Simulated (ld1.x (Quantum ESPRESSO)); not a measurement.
# Pseudopotential generation for Er: ultrasoft, LDA (PW92)

Task: generate the file, and judge it by its errors in other configurations, its logarithmic derivatives, its ghosts and its cutoff.

Program: ld1.x (Quantum ESPRESSO) 7.5. Reference atom: LDA (PW92), scalar-relativistic, spherical and spin-unpolarised. All values are calculated.

## Step 1: Settings

Typed settings, in words:

* element: erbium (Er, Z = 68)
* type: ultrasoft
* frozen core: [Kr] 4d10
* valence charge: 22
* reference configuration: 4f12 5s2 5p6 5d0 6s2 6p0
* partial waves: 5s (bound): rcut 1.75, rcutus 2.15 bohr; 6s (bound): rcut 1.75, rcutus 2.15 bohr; 5p (bound): rcut 2.65, rcutus 2.85 bohr; 6p (bound, empty): rcut 2.65, rcutus 2.85 bohr; 5d (bound, empty): rcut 2.10, rcutus 2.30 bohr; 5d channel at 0.9 Ry: rcut 2.10, rcutus 2.30 bohr; 4f (bound): rcut 0.90, rcutus 1.00 bohr; 4f channel at 0.65 Ry: rcut 0.90, rcutus 1.00 bohr
* local potential: all-electron potential smoothed inside 1.30 bohr (lloc = -1)
* core correction: a·sin(br)/r model core inside 0.95 bohr
* augmentation charge: PSQ, inside the norm-conserving radii

An earlier all-electron run gives the scale for the radii.

All-electron outer shells of the reference configuration (LDA (PW92), scalar-relativistic, ld1.x):

```csv
shell,level (eV),outermost node (bohr),outermost maximum (bohr)
4p,-313.93,0.27,0.49
4d,-165.20,0.25,0.51
5s,-52.02,0.60,1.11
5p,-26.53,0.65,1.28
6s,-3.99,1.52,3.30
4f,-3.36,–,0.51
6p,-1.18,1.87,4.74
5d,-1.08,0.73,2.13
```

## Step 2: Generating the potential

Contents of Er.in:

```
 &input
   title='Er', zed=68., rel=1, dft='PW', iswitch=3,
   config='[Xe] 4f12 5d0 6s2 6p0',
   nld=4, rlderiv=3.10, eminld=-6.0, emaxld=5.0, deld=0.02
 /
 &inputp
   pseudotype=3, tm=.true., lloc=-1, rcloc=1.30,
   nlcc=.true., rcore=0.95,
   which_augfun='PSQ', rmatch_augfun_nc=.true.,
   file_pseudopw='Er.UPF', file_wfcaegen='ae.wfc', file_wfcncgen='nc.wfc', file_beta='beta', file_chi='chi', file_wfcusgen='us.wfc'
 /
8
5S  1  0   2.00   0.00  1.75  2.15  0.0
6S  2  0   2.00   0.00  1.75  2.15  0.0
5P  2  1   6.00   0.00  2.65  2.85  0.0
6P  3  1   0.00   0.00  2.65  2.85  0.0
5D  3  2   0.00   0.00  2.10  2.30  0.0
5D  3  2   0.00   0.90  2.10  2.30  0.0
4F  4  3  12.00   0.00  0.90  1.00  0.0
4F  4  3   0.00   0.65  0.90  1.00  0.0
 &test
   configts(1)='4f12 5s2 5p6 5d0 6s2 6p0'
 /
```

On the command line:

```sh
$ ld1.x < Er.in > Er.out
```

The output, Er.out (without the banner and most projector matrices):

```text
     Program LD1 v.7.5
     --------------------------- All-electron run ----------------------------

     Er
     scalar relativistic calculation

     atomic number is 68.00
     dft =PW   lsd =0 sic =0 latt =0  beta=0.20 tr2=1.0E-14
     Exchange-correlation= PW
                           (   1   4   0   0   0   0   0)
     mesh =1267 r(mesh) = 100.03222 a.u. xmin = -7.00 dx = 0.01250
     1 Ry =  13.60569312 eV, c = 137.03599908

     n l     nl                  e(Ry)          e(Ha)          e(eV)
     1 0     1S 1( 2.00)     -4213.3430     -2106.6715    -57325.4523
     2 0     2S 1( 2.00)      -707.9059      -353.9529     -9631.5498
     2 1     2P 1( 6.00)      -626.3537      -313.1768     -8521.9759
     3 0     3S 1( 2.00)      -158.5735       -79.2868     -2157.5024
     3 1     3P 1( 6.00)      -133.7693       -66.8847     -1820.0246
     4 0     4S 1( 2.00)       -31.2352       -15.6176      -424.9764
     4 1     4P 1( 6.00)       -23.0735       -11.5367      -313.9309
     3 2     3D 1(10.00)      -102.6669       -51.3335     -1396.8545
     5 0     5S 1( 2.00)        -3.8237        -1.9118       -52.0237
     5 1     5P 1( 6.00)        -1.9498        -0.9749       -26.5290
     4 2     4D 1(10.00)       -12.1420        -6.0710      -165.2007
     4 3     4F 1(12.00)        -0.2467        -0.1234        -3.3571
     5 2     5D 1( 0.00)        -0.0793        -0.0396        -1.0783
     6 0     6S 1( 2.00)        -0.2929        -0.1465        -3.9857
     6 1     6P 1( 0.00)        -0.0869        -0.0434        -1.1821

     final scf error:  4.7E-16 reached in  33 iterations

     Etot =  -26156.218164 Ry,  -13078.109082 Ha, -355873.477591 eV

     Ekin =   28354.541356 Ry,   14177.270678 Ha,  385783.188329 eV
     Encl =  -64212.190631 Ry,  -32106.095316 Ha, -873651.360484 eV
     Eh   =   10240.155640 Ry,    5120.077820 Ha,  139324.415163 eV
     Exc  =    -538.724528 Ry,    -269.362264 Ha,   -7329.720600 eV

     normalization and overlap integrals

     s(1S/1S) =  1.000000  <r> =   0.0204  <r2> =    0.0006  r(max) =   0.0128
     s(2S/2S) =  1.000000  <r> =   0.0865  <r2> =    0.0088  r(max) =   0.0728
     s(2P/2P) =  1.000000  <r> =   0.0767  <r2> =    0.0072  r(max) =   0.0596
     s(3S/3S) =  1.000000  <r> =   0.2256  <r2> =    0.0581  r(max) =   0.2081
     s(3P/3P) =  1.000000  <r> =   0.2247  <r2> =    0.0585  r(max) =   0.2030
     s(4S/4S) =  1.000000  <r> =   0.5084  <r2> =    0.2919  r(max) =   0.4750
     s(4P/4P) =  1.000000  <r> =   0.5394  <r2> =    0.3312  r(max) =   0.4931
     s(3D/3D) =  1.000000  <r> =   0.2039  <r2> =    0.0488  r(max) =   0.1662
     s(5S/5S) =  1.000000  <r> =   1.2525  <r2> =    1.7697  r(max) =   1.1113
     s(5P/5P) =  1.000000  <r> =   1.4986  <r2> =    2.5675  r(max) =   1.2751
     s(4D/4D) =  1.000000  <r> =   0.5840  <r2> =    0.3963  r(max) =   0.5120
     s(4F/4F) =  1.000001  <r> =   0.8323  <r2> =    0.9759  r(max) =   0.5056
     s(5D/5D) =  1.000000  <r> =   3.5344  <r2> =   16.2915  r(max) =   2.1287
     s(6S/6S) =  1.000000  <r> =   3.9623  <r2> =   17.9335  r(max) =   3.2969
     s(6P/6P) =  1.000000  <r> =   5.7727  <r2> =   38.5593  r(max) =   4.7374

     ------------------------ End of All-electron run ------------------------

     --------------------- Generating US pseudopotential ---------------------

      Generating local potential from pseudized AE potential:
      Matching radius rcloc =   1.3000

      Local pseudo, rcloc= 1.291 Estimated cut-off energy=    14.98 Ry

      Computing core charge for nlcc:

       r > 0.96 : true rho core
       r < 0.96 : rho core = a sin(br)/r    a=  14.76  b=   2.88

      Integrated core pseudo-charge :   6.03
      Wfc-us  5S rcutus= 2.129  Estimated cut-off energy=    12.29 Ry
      Wfc-us  6S rcutus= 2.129  Estimated cut-off energy=    24.95 Ry
      Wfc-us  5P rcutus= 2.873  Estimated cut-off energy=    10.62 Ry
      Wfc-us  6P rcutus= 2.873  Estimated cut-off energy=    19.99 Ry
      Wfc-us  5D rcutus= 2.294  Estimated cut-off energy=    21.15 Ry
      Wfc-us  5D rcutus= 2.294  Estimated cut-off energy=    24.39 Ry
      Wfc-us  4F rcutus= 1.006  Estimated cut-off energy=   155.68 Ry
      Wfc-us  4F rcutus= 1.006  Estimated cut-off energy=   162.61 Ry

      Problem with multipole  2  0:  4  1 l3=  1      0.0000113

     Q pseudized with Bessel functions
     Expected ecutrho=    1125.5400 due to l1=  3   l2=  3

     ------------------- End of pseudopotential generation -------------------

     [... the all-electron block is printed once more ...]


     Computing logarithmic derivative in   3.11666
     Computing logarithmic derivative in   3.11666
     Computing the partial wave expansion
     R is outside the sphere for l=    0 j= 0.00
     R is outside the sphere for l=    0 j= 0.00
     R is outside the sphere for l=    1 j= 0.00
     R is outside the sphere for l=    1 j= 0.00
     R is outside the sphere for l=    2 j= 0.00
     R is outside the sphere for l=    2 j= 0.00
     R is outside the sphere for l=    3 j= 0.00
     R is outside the sphere for l=    3 j= 0.00

     ---------------------- Testing the pseudopotential ----------------------

     Er
     scalar relativistic calculation

     atomic number is 68.00   valence charge is 22.00
     dft =PW   lsd =0 sic =0 latt =0  beta=0.20 tr2=1.0E-14
     mesh =1267 r(mesh) = 100.03222 xmin = -7.00 dx = 0.01250

     n l     nl             e AE (Ry)        e PS (Ry)    De AE-PS (Ry)
     4 3     4F   1(12.00)       -0.24675       -0.24672       -0.00003
     1 0     5S   1( 2.00)       -3.82367       -3.82367       -0.00000
     2 1     5P   1( 6.00)       -1.94984       -1.94984       -0.00000
     3 2     5D   1( 0.00)       -0.07925       -0.07925       -0.00000
     2 0     6S   1( 2.00)       -0.29294       -0.29294       -0.00000
     3 1     6P   1( 0.00)       -0.08688       -0.08688        0.00000

     eps = 3.3E-15  iter = 12

     Etot =  -26156.218164 Ry,  -13078.109082 Ha, -355873.477591 eV
     Etotps =  -425.590448 Ry,    -212.795224 Ha,   -5790.453030 eV

     Ekin =     172.936518 Ry,      86.468259 Ha,    2352.921199 eV
     Encl =   -1049.484116 Ry,    -524.742058 Ha,  -14278.958814 eV
     Ehrt =     401.089374 Ry,     200.544687 Ha,    5457.098940 eV
     Ecxc =     -58.426717 Ry,     -29.213359 Ha,    -794.935983 eV
     (Ecc =     -10.677431 Ry,      -5.338716 Ha,    -145.273854 eV)
     Epseu=     108.294492 Ry,      54.147246 Ha,    1473.421628 eV

     ---------------------- End of pseudopotential test ----------------------
```

Wall time 2.8 s (1 thread of Intel Xeon Platinum 8488C, shared host). (Generation and the later configuration tests together.)

All-electron and pseudo partial waves u(r) = r·R(r), from the program's wave files:

| r (bohr) | 6s AE | 6s PS |
| --- | --- | --- |
| 0.143 | 0.0928 | 0.1916 |
| 0.285 | -0.0553 | 0.3590 |
| 0.428 | -0.1490 | 0.4857 |
| 0.570 | -0.0224 | 0.5574 |
| 0.713 | 0.1357 | 0.5714 |
| 0.855 | 0.2311 | 0.5318 |
| 0.998 | 0.2531 | 0.4490 |
| 1.140 | 0.2186 | 0.3387 |
| 1.283 | 0.1482 | 0.2148 |
| 1.425 | 0.0603 | 0.0919 |
| 1.568 | -0.0340 | -0.0227 |
| 1.710 | -0.1255 | -0.1234 |
| 1.853 | -0.2109 | -0.2112 |
| 1.995 | -0.2865 | -0.2866 |
| 2.138 | -0.3522 | -0.3522 |
| 2.280 | -0.4073 | -0.4073 |
| 2.423 | -0.4527 | -0.4527 |
| 2.565 | -0.4888 | -0.4888 |
| 2.708 | -0.5166 | -0.5166 |
| 2.850 | -0.5369 | -0.5369 |
| 2.992 | -0.5507 | -0.5507 |
| 3.135 | -0.5589 | -0.5589 |
| 3.278 | -0.5621 | -0.5621 |
| 3.420 | -0.5610 | -0.5610 |
| 3.563 | -0.5563 | -0.5563 |
| 3.705 | -0.5486 | -0.5486 |

## Step 3: Transferability test

Contents of Er.test.in:

```
 &input
   title='Er', zed=68., rel=1, dft='PW', iswitch=2,
   config='[Xe] 4f12 5d0 6s2 6p0'
 /
 &test
   file_pseudo='Er.UPF', nconf=10,
   configts(1)='4f12 5s2 5p6 5d0 6s2 6p0',
   configts(2)='4f12 5s2 5p6 5d0 6s1 6p0',
   configts(3)='4f12 5s2 5p6 5d0 6s0 6p0',
   configts(4)='4f11 5s2 5p6 5d0 6s0 6p0',
   configts(5)='4f12 5s2 5p6 5d0 6s1.5 6p0',
   configts(6)='4f12 5s2 5p6 5d1 6s0 6p0',
   configts(7)='4f12 5s2 5p6 5d0 6s0 6p2',
   configts(8)='4f11 5s2 5p6 5d1 6s1 6p0',
   configts(9)='4f12 5s2 5p6 5d0 6s2 6p0', lsdts(9)=1,
   configts(10)='4f12 5s2 5p6 5d0 6s1 6p0', lsdts(10)=1
 /
```

On the command line:

```sh
$ ld1.x < Er.test.in > Er.test.out
```

Er.test.out, the pseudopotential blocks:

```text
     ---------------------- Testing the pseudopotential ----------------------

     Er
     scalar relativistic calculation

     atomic number is 68.00   valence charge is 22.00
     dft =PW   lsd =0 sic =0 latt =0  beta=0.20 tr2=1.0E-14
     mesh =1267 r(mesh) = 100.03222 xmin = -7.00 dx = 0.01250

     n l     nl             e AE (Ry)        e PS (Ry)    De AE-PS (Ry)
     4 3     4F   1(12.00)       -0.24675       -0.24672       -0.00003
     1 0     5S   1( 2.00)       -3.82367       -3.82367       -0.00000
     2 1     5P   1( 6.00)       -1.94984       -1.94984       -0.00000
     3 2     5D   1( 0.00)       -0.07925       -0.07925       -0.00000
     2 0     6S   1( 2.00)       -0.29294       -0.29294       -0.00000
     3 1     6P   1( 0.00)       -0.08688       -0.08688        0.00000

     eps = 7.1E-15  iter = 12

     Etot =  -26156.218164 Ry,  -13078.109082 Ha, -355873.477593 eV
     Etotps =  -425.590448 Ry,    -212.795224 Ha,   -5790.453027 eV

     Ekin =     172.936519 Ry,      86.468259 Ha,    2352.921202 eV
     Encl =   -1049.484115 Ry,    -524.742058 Ha,  -14278.958810 eV
     Ehrt =     401.089374 Ry,     200.544687 Ha,    5457.098937 eV
     Ecxc =     -58.426717 Ry,     -29.213359 Ha,    -794.935983 eV
     (Ecc =     -10.677431 Ry,      -5.338716 Ha,    -145.273854 eV)
     Epseu=     108.294492 Ry,      54.147246 Ha,    1473.421627 eV

     ---------------------- End of pseudopotential test ----------------------
```

9 tests gave no usable energy difference (4f12 5s2 5p6 5d0 6s1 6p0; 4f12 5s2 5p6 5d0 6s0 6p0; 4f11 5s2 5p6 5d0 6s0 6p0; 4f12 5s2 5p6 5d0 6s1.5 6p0; others); the test run stopped with "negative rho".

## Step 4: Does it scatter like the atom?

Taken from the files of the generation run. The phase is arctan(r·u′/u) with u = r·R, unwrapped, with energies in Ry. A pole is an energy at which the radial function vanishes at the test radius. The pseudo phase is shifted by a multiple of π to meet the all-electron one at the reference energy. Levels narrower than the energy grid can be missing from the poles. Left out: p, where the overlap operator is not positive , so their phases aren't trusted. The last column is the largest difference on the grid between −1 and +1 Ry.

| channel | radius (bohr) | reference (Ry) | poles AE | poles PS | window around the reference with phases within 0.05 rad (Ry) | largest difference near zero (rad) |
| --- | --- | --- | --- | --- | --- | --- |
| s | 3.12 | -0.29 | -3.81, 1.68 | -3.81, -2.61, 1.75 | -2.6 to 3.5 | 0.005 |
| d | 3.12 | -0.08 | 0.56 | 0.56, 4.91 | the whole range | 0.000 |
| f | 3.12 | -0.25 | -0.23, 3.15 | -0.23, 3.15 | the whole range | 0.000 |

Phases (rad) along the scan:

| E (Ry) | s AE | s PS | d AE | d PS |
| --- | --- | --- | --- | --- |
| -6.00 | 1.429 | 4.571 | 1.439 | 1.439 |
| -5.48 | 1.421 | 4.563 | 1.433 | 1.433 |
| -4.96 | 1.411 | 4.552 | 1.425 | 1.425 |
| -4.44 | 1.396 | 4.537 | 1.417 | 1.417 |
| -3.92 | 1.323 | 4.464 | 1.407 | 1.407 |
| -3.40 | -1.753 | 1.388 | 1.394 | 1.394 |
| -2.88 | -1.782 | 1.356 | 1.377 | 1.377 |
| -2.36 | -1.814 | -1.809 | 1.355 | 1.355 |
| -1.84 | -1.863 | -1.861 | 1.323 | 1.323 |
| -1.32 | -1.949 | -1.947 | 1.269 | 1.269 |
| -0.80 | -2.148 | -2.147 | 1.148 | 1.148 |
| -0.28 | -2.914 | -2.914 | 0.540 | 0.540 |
| 0.24 | -4.185 | -4.181 | -1.353 | -1.353 |
| 0.76 | -4.528 | -4.524 | -1.643 | -1.643 |
| 1.28 | -4.655 | -4.649 | -1.789 | -1.789 |
| 1.80 | -4.727 | -4.719 | -2.001 | -2.002 |
| 2.32 | -4.784 | -4.770 | -2.735 | -2.749 |
| 2.84 | -4.841 | -4.819 | -4.107 | -4.123 |
| 3.36 | -4.916 | -4.874 | -4.462 | -4.471 |
| 3.88 | -5.053 | -4.952 | -4.586 | -4.595 |
| 4.40 | -5.463 | -5.098 | -4.653 | -4.664 |
| 4.92 | -6.869 | -5.506 | -4.699 | -4.713 |

## Step 5: Cutoff and ghost test in a Bessel basis

A separate test, outside the generator: the pseudo-atom's Hamiltonian at the reference potential is diagonalised in spherical Bessel functions j_l(qr) that vanish at 20 bohr, with q² up to the cutoff.

No cutoffs are read. The overlap operator is not positive in p (lowest eigenvalue -0.919), so the test is not defined there. 

## Step 6: Results

```
                                                quantity                        value
                                                 cutoffs               not determined
                                            bound ghosts               s at -35.57 eV
                                     configuration tests  no usable energy difference
largest phase difference near zero energy, channels read                    0.005 rad
         lowest eigenvalue of the overlap (Bessel basis)                   -0.919 (p)
               density cutoff estimated by the generator                      1126 Ry
```

**Reading.** It has a bound ghost (s), a state that the atom doesn't have, and that rules the file out. The overlap operator is not positive definite in p, so a plane-wave run would break down once the basis is large enough. The test run broke off, so later configurations gave nothing; no test gave an energy difference. No cutoffs are read. Near zero energy the phases of the channels with partial waves that could be evaluated agree within 0.005 rad. The pseudo curves have a pole with no partner nearby in the atom's: s at -2.61 Ry.
